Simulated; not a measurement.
What does this script print? It uses the Python package of the program (0.2.0).

Contents of `ch6asfsi.xyz`:
```text
10

C    -0.90170   -0.14960   -0.86530
Si    0.16920   -0.80910    0.43750
F     1.09980   -2.01890   -0.24460
As    1.60420    0.89160    1.26930
H    -1.59750   -0.91750   -1.29440
H    -1.58060    0.71040   -0.43750
H    -0.31010    0.32100   -1.69480
H    -0.60140   -1.34900    1.52140
H     0.32390    1.87860    1.45290
H     1.87720    1.39130   -0.14140
```

Script `opt.py`:
```python
"""Minimum-energy structure of CH6AsFSi."""

import argparse
import itertools

import dft as az
from ase.data import atomic_numbers, covalent_radii
import numpy as np

parser = argparse.ArgumentParser(description="Minimum-energy structure of CH6AsFSi.")
parser.add_argument("--basis", required=True, help="basis")
parser.add_argument("--xc", required=True, help="exchange-correlation functional")
args = parser.parse_args()


def main() -> None:
    mol = az.Crystal.molecule_from_extxyz("ch6asfsi.xyz")

    setup = mol.calculation().basis(gaussian=args.basis).functional(args.xc)
    symbols = [site.symbol for site in mol.cartesian_sites]
    start = np.array([site.position_ang for site in mol.cartesian_sites], dtype=float)
    rep = setup.relax(force_tolerance=0.02).run(threads=1).report
    end = np.array(rep["positions_ang"])

    for key in ("converged", "free_energy_ev", "reference_energy_ev", "n_frozen", "n_occupied", "n_virtual"):
        print(f"{key:22s} {rep[key]}")

    # pairs closer than 1.2 times the sum of covalent radii, before or after
    radius = [covalent_radii[atomic_numbers[s]] for s in symbols]
    span = lambda where, i, j: np.linalg.norm(where[i] - where[j])
    bonded = [(i, j) for i, j in itertools.combinations(range(len(symbols)), 2) if min(span(start, i, j), span(end, i, j)) < 1.2 * (radius[i] + radius[j])]
    print("pair        before    after (A)")
    for i, j in bonded:
        print(f"{symbols[i]}{i}-{symbols[j]}{j}".ljust(10), f"{span(start, i, j):8.4f} {span(end, i, j):8.4f}")
    for first, second in list(itertools.combinations(bonded, 2)):
        shared = set(first) & set(second)
        if shared and symbols[(j := shared.pop())] != "H":
            i, k = sorted((set(first) | set(second)) - {j})
            u, v = end[i] - end[j], end[k] - end[j]
            angle = np.degrees(np.arccos(np.clip(u @ v / np.linalg.norm(u) / np.linalg.norm(v), -1, 1)))
            print(f"final angle {symbols[i]}{i}-{symbols[j]}{j}-{symbols[k]}{k}: {angle:.2f} deg")
    with open("ch6asfsi_opt.xyz", "w") as handle:
        handle.write(f"{len(symbols)}\nrelaxed CH6AsFSi\n")
        handle.writelines(f"{s:2s} {x:11.6f} {y:11.6f} {z:11.6f}\n" for s, (x, y, z) in zip(symbols, end))


if __name__ == "__main__":
    main()
```

```console
$ python opt.py --basis def2-SVP --xc r2SCAN
converged              True
free_energy_ev         -72557.10147257255
reference_energy_ev    -72557.10147257255
n_frozen               0
n_occupied             [34, 34]
n_virtual              [74, 74]
pair        before    after (A)
C0-Si1       1.8108   1.8641
C0-H4        1.1216   1.1028
C0-H5        1.1762   1.1020
C0-H6        1.1223   1.1013
Si1-F2       1.6718   1.6345
Si1-As3      2.3756   2.3671
Si1-H7       1.4353   1.4930
As3-H8       1.6270   1.5283
As3-H9       1.5213   1.5269
final angle Si1-C0-H4: 110.29 deg
final angle Si1-C0-H5: 110.83 deg
final angle Si1-C0-H6: 111.24 deg
final angle C0-Si1-F2: 107.78 deg
final angle C0-Si1-As3: 115.33 deg
final angle C0-Si1-H7: 110.92 deg
final angle H4-C0-H5: 108.08 deg
final angle H4-C0-H6: 108.16 deg
final angle H5-C0-H6: 108.13 deg
final angle F2-Si1-As3: 106.83 deg
final angle F2-Si1-H7: 107.47 deg
final angle As3-Si1-H7: 108.18 deg
final angle Si1-As3-H8: 89.94 deg
final angle Si1-As3-H9: 91.84 deg
final angle H8-As3-H9: 91.88 deg
```

It writes `ch6asfsi_opt.xyz`:
```text
10
relaxed CH6AsFSi
C    -0.962881   -0.141069   -0.931032
Si    0.166980   -0.746301    0.422497
F     1.074948   -1.959327   -0.190574
As    1.669935    0.866777    1.284008
H    -1.588787   -0.968326   -1.305209
H    -1.631252    0.651871   -0.558277
H    -0.388449    0.265124   -1.778332
H    -0.618626   -1.306392    1.561888
H     0.495087    1.794053    1.593115
H     1.866044    1.492389   -0.094984
```

What to keep in mind:
- The settings weren't tested for convergence.
- The end point is the stationary point reached from this start; no frequency run checks that it is a minimum, and the basis set is modest.
- Wall time of the script: 66 s on 1 thread of Arm Neoverse V1, on a shared host, peak memory 0.24 GiB.

(A comment or docstring line of the script was reworded after the run, the code is as it ran; lines on the test bed's own set-up are left out of the output.)
